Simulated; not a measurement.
# Filling a parabolic well with ω = 0.208 hartree*, 1 to 10 electrons, part 2 of 2

a radial solver, non-relativistic spin-polarised Kohn-Sham, LDA (Slater exchange, Perdew-Wang correlation), spherically averaged shells. Earlier steps stand in the parts before.

## Step 8: Electron number 7

Trying: add 1p down. Settings:

```ini
kind = parabolic
xc = PW
omega = 0.208  # hartree
z = 0  # e
electrons = 7
background = 0  # e
configuration = 1s2 1p(up 3, down 2)
```

From the run's result record (rounded, not every field):

```text
{
  "status": "converged",
  "energy_total [hartree]": 7.84370948,
  "energy_kinetic [hartree]": 0.9107751,
  "energy_external [hartree]": 2.958531,
  "energy_hartree [hartree]": 5.218762,
  "energy_xc [hartree]": -1.244358,
  "energy_background [hartree]": 0.0,
  "orbitals [level, occupation, hartree, mean radius in bohr]": [
    ["1s up", 1, 1.73974, 3.68228],
    ["1p up", 3, 1.83524, 4.41594],
    ["1s down", 1, 1.75057, 3.68328],
    ["1p down", 2, 1.84601, 4.43409]
  ],
  "r2_mean [bohr^2]": 19.53806,
  "mag [bohr magneton]": 1,
  "err": 1.1e-09
}
```

Trying: add 1d up. Changed: configuration = 1s2 1p(up 3, down 1) 1d(up 1, down 0).

Result:

```text
{
  "status": "converged",
  "energy_total [hartree]": 7.94036902,
  "energy_kinetic [hartree]": 1.009144,
  "energy_external [hartree]": 3.020714,
  "energy_hartree [hartree]": 5.163917,
  "energy_xc [hartree]": -1.253406,
  "energy_background [hartree]": 0.0,
  "orbitals [level, occupation, hartree, mean radius in bohr]": [
    ["1s up", 1, 1.72254, 3.65619],
    ["1p up", 3, 1.81942, 4.38713],
    ["1d up", 1, 1.93833, 4.93479],
    ["1s down", 1, 1.75303, 3.61784],
    ["1p down", 1, 1.85187, 4.41379]
  ],
  "r2_mean [bohr^2]": 19.94871,
  "mag [bohr magneton]": 3,
  "err": 1.1e-09
}
```

Trying: add 1d down. Changed: configuration = 1s2 1p(up 3, down 1) 1d(up 0, down 1).

Result:

```text
{
  "status": "converged",
  "energy_total [hartree]": 7.960247,
  "energy_kinetic [hartree]": 1.005393,
  "energy_external [hartree]": 3.028427,
  "energy_hartree [hartree]": 5.158343,
  "energy_xc [hartree]": -1.231916,
  "energy_background [hartree]": 0.0,
  "orbitals [level, occupation, hartree, mean radius in bohr]": [
    ["1s up", 1, 1.72827, 3.61855],
    ["1p up", 3, 1.82716, 4.37289],
    ["1s down", 1, 1.74295, 3.66667],
    ["1p down", 1, 1.83923, 4.42866],
    ["1d down", 1, 1.95591, 4.9833]
  ],
  "r2_mean [bohr^2]": 19.99965,
  "mag [bohr magneton]": 1,
  "err": 4.5e-10
}
```

| candidate | configuration | above the lowest (hartree*) |
| --- | --- | --- |
| add 1p down | 1s2 1p(up 3, down 2) | lowest |
| add 1d up | 1s2 1p(up 3, down 1) 1d(up 1, down 0) | 0.0967 |
| add 1d down | 1s2 1p(up 3, down 1) 1d(up 0, down 1) | 0.117 |

The series goes on from 1s2 1p(up 3, down 2).

## Step 9: 8 electrons

Trying: add 1p down. Settings:

```ini
kind = parabolic
xc = PW
omega = 0.208  # hartree
z = 0  # e
electrons = 8
background = 0  # e
configuration = 1s2 1p6
```

From the run's result record (rounded, not every field):

```text
{
  "status": "converged",
  "energy_total [hartree]": 9.77207096,
  "energy_kinetic [hartree]": 1.003375,
  "energy_external [hartree]": 3.638669,
  "energy_hartree [hartree]": 6.561811,
  "energy_xc [hartree]": -1.431784,
  "energy_background [hartree]": 0.0,
  "orbitals [level, occupation, hartree, mean radius in bohr]": [
    ["1s up", 1, 1.92141, 3.82061],
    ["1p up", 3, 2.01011, 4.56358],
    ["1s down", 1, 1.92141, 3.82061],
    ["1p down", 3, 2.01011, 4.56358]
  ],
  "r2_mean [bohr^2]": 21.02596,
  "mag [bohr magneton]": 0,
  "err": 1.6e-10,
  "alpha [bohr^3]": 184.911
}
```

Trying: add 1d up. Changed: configuration = 1s2 1p(up 3, down 2) 1d(up 1, down 0).

Result:

```text
{
  "status": "converged",
  "energy_total [hartree]": 9.87339991,
  "energy_kinetic [hartree]": 1.096305,
  "energy_external [hartree]": 3.702018,
  "energy_hartree [hartree]": 6.50455,
  "energy_xc [hartree]": -1.429473,
  "energy_background [hartree]": 0.0,
  "orbitals [level, occupation, hartree, mean radius in bohr]": [
    ["1s up", 1, 1.90524, 3.79499],
    ["1p up", 3, 1.99515, 4.53486],
    ["1d up", 1, 2.10644, 5.08047],
    ["1s down", 1, 1.92218, 3.7587],
    ["1p down", 2, 2.0138, 4.54114]
  ],
  "r2_mean [bohr^2]": 21.39202,
  "mag [bohr magneton]": 2,
  "err": 6.6e-10
}
```

Trying: add 1d down. Changed: configuration = 1s2 1p(up 3, down 2) 1d(up 0, down 1).

Result:

```text
{
  "status": "converged",
  "energy_total [hartree]": 9.88218624,
  "energy_kinetic [hartree]": 1.094747,
  "energy_external [hartree]": 3.705444,
  "energy_hartree [hartree]": 6.501981,
  "energy_xc [hartree]": -1.419986,
  "energy_background [hartree]": 0.0,
  "orbitals [level, occupation, hartree, mean radius in bohr]": [
    ["1s up", 1, 1.91133, 3.75714],
    ["1p up", 3, 2.00305, 4.52153],
    ["1s down", 1, 1.91442, 3.80094],
    ["1p down", 2, 2.00403, 4.55449],
    ["1d down", 1, 2.11436, 5.10288]
  ],
  "r2_mean [bohr^2]": 21.41182,
  "mag [bohr magneton]": 0,
  "err": 2.8e-10
}
```

| candidate | configuration | above the lowest (hartree*) |
| --- | --- | --- |
| add 1p down | 1s2 1p6 | lowest |
| add 1d up | 1s2 1p(up 3, down 2) 1d(up 1, down 0) | 0.101 |
| add 1d down | 1s2 1p(up 3, down 2) 1d(up 0, down 1) | 0.110 |

The series goes on from 1s2 1p6.

From the same record, its empty bound levels (hartree) and its density (bohr, e/bohr³):

```text
empty: [["1d up", 2.12], ["2s up", 2.1682], ["1f up", 2.2459], ["1d down", 2.12], ["2s down", 2.1682], ["1f down", 2.2459]]
r: [0.1834, 0.6443, 1.105, 1.566, 2.027, 2.488, 2.949, 3.41, 3.871, 4.331, 4.792, 5.253, 5.714, 6.175, 6.636, 7.097, 7.558, 8.019, 8.479, 8.94]
n: [0.006757, 0.007297, 0.008337, 0.009676, 0.01104, 0.01212, 0.01265, 0.01244, 0.01143, 0.009734, 0.007624, 0.005451, 0.003536, 0.002071, 0.001092, 0.000518, 0.0002208, 8.469e-05, 2.937e-05, 9.155e-06]
```

## Step 10: N = 9

Trying: add 1d up. Settings:

```ini
kind = parabolic
xc = PW
omega = 0.208  # hartree
z = 0  # e
electrons = 9
background = 0  # e
configuration = 1s2 1p6 1d(up 1, down 0)
```

From the run's result record (rounded, not every field):

```text
{
  "status": "converged",
  "energy_total [hartree]": 11.9670194,
  "energy_kinetic [hartree]": 1.177139,
  "energy_external [hartree]": 4.433892,
  "energy_hartree [hartree]": 7.970386,
  "energy_xc [hartree]": -1.614398,
  "energy_background [hartree]": 0.0,
  "orbitals [level, occupation, hartree, mean radius in bohr]": [
    ["1s up", 1, 2.08113, 3.92915],
    ["1p up", 3, 2.16498, 4.67764],
    ["1d up", 1, 2.26958, 5.22105],
    ["1s down", 1, 2.08739, 3.89062],
    ["1p down", 3, 2.17291, 4.66495]
  ],
  "r2_mean [bohr^2]": 22.77435,
  "mag [bohr magneton]": 1,
  "err": 6.5e-10
}
```

Trying: add 2s up. Changed: configuration = 1s2 1p6 2s(up 1, down 0).

Result:

```text
{
  "status": "converged",
  "energy_total [hartree]": 12.0148609,
  "energy_kinetic [hartree]": 1.183743,
  "energy_external [hartree]": 4.451254,
  "energy_hartree [hartree]": 7.982313,
  "energy_xc [hartree]": -1.602449,
  "energy_background [hartree]": 0.0,
  "orbitals [level, occupation, hartree, mean radius in bohr]": [
    ["1s up", 1, 2.08485, 3.97918],
    ["1p up", 3, 2.16659, 4.71963],
    ["2s up", 1, 2.31863, 4.36772],
    ["1s down", 1, 2.09521, 4.09912],
    ["1p down", 3, 2.17209, 4.74064]
  ],
  "r2_mean [bohr^2]": 22.86353,
  "mag [bohr magneton]": 1,
  "err": 9.8e-10
}
```

| candidate | configuration | above the lowest (hartree*) |
| --- | --- | --- |
| add 1d up | 1s2 1p6 1d(up 1, down 0) | lowest |
| add 2s up | 1s2 1p6 2s(up 1, down 0) | 0.0478 |

The series goes on from 1s2 1p6 1d(up 1, down 0).

## Step 11: N = 10

Trying: add 1d up. Settings:

```ini
kind = parabolic
xc = PW
omega = 0.208  # hartree
z = 0  # e
electrons = 10
background = 0  # e
configuration = 1s2 1p6 1d(up 2, down 0)
```

From the run's result record (rounded, not every field):

```text
{
  "status": "converged",
  "energy_total [hartree]": 14.3105382,
  "energy_kinetic [hartree]": 1.339723,
  "energy_external [hartree]": 5.27458,
  "energy_hartree [hartree]": 9.500141,
  "energy_xc [hartree]": -1.803906,
  "energy_background [hartree]": 0.0,
  "orbitals [level, occupation, hartree, mean radius in bohr]": [
    ["1s up", 1, 2.23743, 4.02975],
    ["1p up", 3, 2.31713, 4.78521],
    ["1d up", 2, 2.41708, 5.32793],
    ["1s down", 1, 2.24902, 3.95559],
    ["1p down", 3, 2.33173, 4.7624]
  ],
  "r2_mean [bohr^2]": 24.38323,
  "mag [bohr magneton]": 2,
  "err": 8.9e-10
}
```

Trying: add 1d down. Changed: configuration = 1s2 1p6 1d(up 1, down 1).

Result:

```text
{
  "status": "converged",
  "energy_total [hartree]": 14.3182714,
  "energy_kinetic [hartree]": 1.338451,
  "energy_external [hartree]": 5.277673,
  "energy_hartree [hartree]": 9.497639,
  "energy_xc [hartree]": -1.795491,
  "energy_background [hartree]": 0.0,
  "orbitals [level, occupation, hartree, mean radius in bohr]": [
    ["1s up", 1, 2.24265, 3.9946],
    ["1p up", 3, 2.32376, 4.77469],
    ["1d up", 1, 2.42415, 5.32983],
    ["1s down", 1, 2.24265, 3.9946],
    ["1p down", 3, 2.32376, 4.77469],
    ["1d down", 1, 2.42415, 5.32983]
  ],
  "r2_mean [bohr^2]": 24.39753,
  "mag [bohr magneton]": 0,
  "err": 1.6e-10
}
```

Trying: add 2s up. Changed: configuration = 1s2 1p6 1d(up 1, down 0) 2s(up 1, down 0).

Result:

```text
{
  "status": "converged",
  "energy_total [hartree]": 14.3579501,
  "energy_kinetic [hartree]": 1.346626,
  "energy_external [hartree]": 5.29209,
  "energy_hartree [hartree]": 9.507879,
  "energy_xc [hartree]": -1.788645,
  "energy_background [hartree]": 0.0,
  "orbitals [level, occupation, hartree, mean radius in bohr]": [
    ["1s up", 1, 2.24062, 4.08264],
    ["1p up", 3, 2.31824, 4.82629],
    ["1d up", 1, 2.41649, 5.35778],
    ["2s up", 1, 2.46559, 4.4144],
    ["1s down", 1, 2.25685, 4.17836],
    ["1p down", 3, 2.33086, 4.84109]
  ],
  "r2_mean [bohr^2]": 24.46417,
  "mag [bohr magneton]": 2,
  "err": 6.6e-10
}
```

Trying: move 1d up to 1d down: the same state as a run above.

| candidate | configuration | above the lowest (hartree*) |
| --- | --- | --- |
| add 1d up | 1s2 1p6 1d(up 2, down 0) | lowest |
| add 1d down | 1s2 1p6 1d(up 1, down 1) | 0.00773 |
| add 2s up | 1s2 1p6 1d(up 1, down 0) 2s(up 1, down 0) | 0.0474 |
| move 1d up to 1d down | 1s2 1p6 1d(up 1, down 1) | 0.00773 |

The series goes on from 1s2 1p6 1d(up 2, down 0).

## Step 12: Collected

| N | configuration | unpaired | chemical potential (hartree*) | addition energy (hartree*) | rms radius (bohr*) |
| --- | --- | --- | --- | --- | --- |
| 1 | 1s(up 1, down 0) | 1 | 0.3206 | 0.299 | 2.72 |
| 2 | 1s2 | 0 | 0.6198 | 0.370 | 3.06 |
| 3 | 1s2 1p(up 1, down 0) | 1 | 0.9902 | 0.193 | 3.51 |
| 4 | 1s2 1p(up 2, down 0) | 2 | 1.183 | 0.189 | 3.80 |
| 5 | 1s2 1p(up 3, down 0) | 3 | 1.373 | 0.222 | 4.03 |
| 6 | 1s2 1p(up 3, down 1) | 2 | 1.594 | 0.168 | 4.24 |
| 7 | 1s2 1p(up 3, down 2) | 1 | 1.763 | 0.166 | 4.42 |
| 8 | 1s2 1p6 | 0 | 1.928 | 0.267 | 4.59 |
| 9 | 1s2 1p6 1d(up 1, down 0) | 1 | 2.195 | 0.149 | 4.77 |
| 10 | 1s2 1p6 1d(up 2, down 0) | 2 | 2.344 | - | 4.94 |

Chemical potential E(N) - E(N-1); addition energy E(N+1) + E(N-1) - 2E(N).

Density of N = 10:

r (bohr*), 1000 × density and a bar:
```
     0.20       6.09 ###############
     0.94       7.01 #################
     1.69       8.82 ######################
     2.43      10.85 ###########################
     3.17      12.21 ##############################
     3.92      12.05 ##############################
     4.66      10.06 #########################
     5.41       6.83 #################
     6.15       3.65 #########
     6.90       1.50 ####
     7.64       0.46 #
     8.39       0.11 
     9.13       0.02 
     9.88       0.00
```

## Step 13: Outcome

The summary covers parts 1 to 2.

| quantity | value |
| --- | --- |
| closed shells at N | 2 and 8 |
| largest addition energy | 0.370 hartree* at N = 2 (of N = 1 to 9) |
| most unpaired electrons | 3 at N = 5 |
| polarisability at N = 2 | 46.23 bohr*³ |
| configuration at N = 10 | 1s2 1p6 1d(up 2, down 0) |

**Reading.** Shells close at N = 2 and 8; the largest second difference falls on N = 2. Among the lowest states kept at each count, up to 3 electrons are unpaired (N = 5), since exchange favours parallel spins. In a parabolic well without a central charge the polarisability is N/ω² whatever the interaction, here 46.23. The model keeps every shell spherical, so real clusters and dots, which can deform, may order levels otherwise.
